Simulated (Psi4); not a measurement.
# CAM-B3LYP/6-311+G(d,p) run of C2H2FSi− (SMILES C#C[SiH-]F)

What is the energy change on altering one bond length of C2H2FSi− at CAM-B3LYP/6-311+G**? 

Program for the calculation: Psi4 1.11.

## (1) The molecule

C2H2FSi− has 6 atoms, charge -1, and is taken as a singlet. As SMILES, `C#C[SiH-]F`. Geometry: relaxed at GFN2-xTB.

Bond lengths: C1–C2 1.210 Å, C2–Si3 1.869 Å, Si3–F4 1.726 Å, C1–H5 1.062 Å, Si3–H6 1.523 Å. Angles: C1–C2–Si3 160.2°, C2–Si3–F4 99.9°, C2–C1–H5 174.2°, C2–Si3–H6 99.7°, F4–Si3–H6 94.8°.

## (2) A single-point energy at CAM-B3LYP/6-311+G(d,p)

Contents of calc.py:

```python
import psi4

psi4.set_memory('1600 MB')
psi4.set_num_threads(1)
psi4.set_output_file('c2h2fsi.out', False)

geom = psi4.geometry("""
-1 1
C
C 1 1.210246
Si 2 1.868745 1 160.15031
F 3 1.726337 2 99.93226 1 -126.47882
H 1 1.061797 4 157.46743 3 166.71396
H 3 1.523497 4 94.77707 2 100.77372
symmetry c1
""")

psi4.set_options({
    'puream': True,
    'e_convergence': 1e-09,
    'd_convergence': 1e-08,
    'scf_type': 'pk',
    'dft_radial_points': 99,
    'dft_spherical_points': 590,
})

energy_value, wavefunction = psi4.energy('cam-b3lyp/6-311+G**', molecule=geom, return_wfn=True)
psi4.oeprop(wavefunction, 'LOWDIN_CHARGES', 'WIBERG_LOWDIN_INDICES', 'MAYER_INDICES', title='CAM-B3LYP')
print('E =', round(energy_value, 9))
```

Launch:

```bash
$ python calc.py
```

c2h2fsi.out:

```text
[...]
  Running in c1 symmetry.
[...]
  Nuclear repulsion =  126.809781780071077
[...]
  Multiplicity = 1
[...]
  Nalpha       = 19
  Nbeta        = 19
[...]
    Number of basis functions: 108
[...]
   @RKS iter   1:  -466.40533704628115   -7.97610e-01   7.75728e-03 DIIS/ADIIS
[...]
   @RKS iter  13:  -466.75453855195099   -9.15179e-12   4.90054e-09 DIIS
[...]
    Orbital Energies [Eh]
    ---------------------
    Doubly Occupied:
       1A    -65.975108     2A    -24.505619     3A    -10.067922
       4A    -10.061701     5A     -5.146426     6A     -3.507610
       7A     -3.504832     8A     -3.501150     9A     -1.019205
      10A     -0.658404    11A     -0.464557    12A     -0.406172
      13A     -0.308572    14A     -0.287746    15A     -0.271744
      16A     -0.210312    17A     -0.186575    18A     -0.180537
      19A     -0.053307
[...]
  @RKS Final Energy:  -466.75453855195099
   => Energetics <=
    Nuclear Repulsion Energy =            126.8097817800710772
    One-Electron Energy =                -904.3281549157644577
    Two-Electron Energy =                 342.9536239432019329
    DFT Exchange-Correlation Energy =     -32.1897893594595033
    Empirical Dispersion Energy =           0.0000000000000000
    VV10 Nonlocal Energy =                  0.0000000000000000
    Total Energy =                       -466.7545385519509864
[...]
 Multipole Moments:
 ------------------------------------------------------------------------------------
     Multipole            Electronic (a.u.)      Nuclear  (a.u.)        Total (a.u.)
 ------------------------------------------------------------------------------------
 L = 1.  Multiply by 2.5417464519 to convert [e a0] to [Debye]
 Dipole X            :         -2.6053226            2.5806073           -0.0247153
 Dipole Y            :          0.0630235            0.3457290            0.4087525
 Dipole Z            :          2.2147886           -3.1538223           -0.9390337
 Magnitude           :                                                    1.0244383
[...]
```

On the terminal:

```text
E = -466.754538552
```

It took 16 s on 1 thread of Intel Xeon 6975P-C (Granite Rapids), shared host; peak memory 0.71 GiB.

## (3) The distorted shape: energy and forces at CAM-B3LYP/6-311+G(d,p)

Contents of job.inp:

```
memory 1.6 GB

molecule molecule1 {
  -1 1
  C      3.11103155     0.37132362    -2.73184289
  C      1.63031775     1.03499544    -1.12015217
  Si     0.39349200     2.27431563     1.94664657
  F     -2.63962614    -1.36676332     3.16670855
  H      4.24961044    -0.24943251    -4.26297458
  H     -1.68964759     4.00400085     0.96822197
  units au
  symmetry c1
  no_reorient
  no_com
}

set basis 6-311+G**
set puream true
set e_convergence 1e-09
set d_convergence 1e-08
set scf_type pk
set dft_radial_points 99
set dft_spherical_points 590

e_tot, wfn = gradient('cam-b3lyp', return_wfn=True)
oeprop(wfn, 'WIBERG_LOWDIN_INDICES', 'LOWDIN_CHARGES', 'MULLIKEN_CHARGES')
```

Launch:

```bash
$ psi4 -i job.inp -o job.out -n 1
```

job.out, shortened:

```text
[...]
  Running in c1 symmetry.
[...]
  Nuclear repulsion =  110.287262999125801
[...]
  Multiplicity = 1
[...]
  Nalpha       = 19
  Nbeta        = 19
[...]
    Number of basis functions: 108
[...]
   @RKS iter   1:  -466.32211069724559   -1.04097e+00   8.34061e-03 ADIIS/DIIS
[...]
   @RKS iter  14:  -466.68937043160679   -1.71667e-11   6.64906e-09 DIIS
[...]
  @RKS Final Energy:  -466.68937043160679
   => Energetics <=
    Nuclear Repulsion Energy =            110.2872629991258009
    One-Electron Energy =                -871.3072164807173294
    Two-Electron Energy =                 326.4385224974313360
    DFT Exchange-Correlation Energy =     -32.1079394474466042
    Empirical Dispersion Energy =           0.0000000000000000
    VV10 Nonlocal Energy =                  0.0000000000000000
    Total Energy =                       -466.6893704316067897
[...]
 Multipole Moments:
 ------------------------------------------------------------------------------------
     Multipole            Electronic (a.u.)      Nuclear  (a.u.)        Total (a.u.)
 ------------------------------------------------------------------------------------
 L = 1.  Multiply by 2.5417464519 to convert [e a0] to [Debye]
 Dipole X            :        -11.3793890           12.7603114            1.3809224
 Dipole Y            :        -31.5150953           31.7320316            0.2169363
 Dipole Z            :        -31.7954878           29.3467060           -2.4487818
 Magnitude           :                                                    2.8196703
[...]
  -Total Gradient:
     Atom            X                  Y                   Z
    ------   -----------------  -----------------  -----------------
       1        0.002617012541     0.001791077085     0.005956791430
       2        0.000602603794    -0.001956787973    -0.001966099508
       3        0.018816006832     0.023185194286    -0.020525153619
       4       -0.021314657177    -0.027497949620     0.011263672343
       5       -0.001620688359     0.000165191809     0.000083554355
       6        0.000892815763     0.004303694866     0.005188421446
[...]
  Mulliken Charges: (a.u.)
   Center  Symbol    Alpha    Beta     Spin     Total
       1     C     3.13511  3.13511  0.00000 -0.27022
       2     C     3.14875  3.14875  0.00000 -0.29750
       3    SI     6.77987  6.77987  0.00000  0.44027
[...]
```

Wall time 22 s (1 thread of Intel Xeon 6975P-C (Granite Rapids), shared host); peak memory 0.71 GiB.

## (4) Outcome

Level: CAM-B3LYP/6-311+G**.

```
                                                              quantity          value
                                             first shape: total energy  -466.75454 Eh
                                              first shape: HOMO energy       -1.45 eV
                                              first shape: LUMO energy        3.91 eV
    first shape: HOMO–LUMO gap (to an unbound level, set by the basis)        5.36 eV
                                         distorted shape: total energy  -466.68937 Eh
                                          distorted shape: HOMO energy       -2.82 eV
                                          distorted shape: LUMO energy        3.33 eV
distorted shape: HOMO–LUMO gap (to an unbound level, set by the basis)        6.15 eV
                             distorted shape: largest force on an atom     1.880 eV/Å
    energy change with the Si3–F4 bond stretched from 1.726 to 2.590 Å       1.773 eV
```

**Reading.** With the Si3–F4 bond stretched from 1.726 to 2.590 Å the energy rises by 1.77 eV (41 kcal/mol). The first shape isn't relaxed at this level, so the change isn't measured from a minimum.
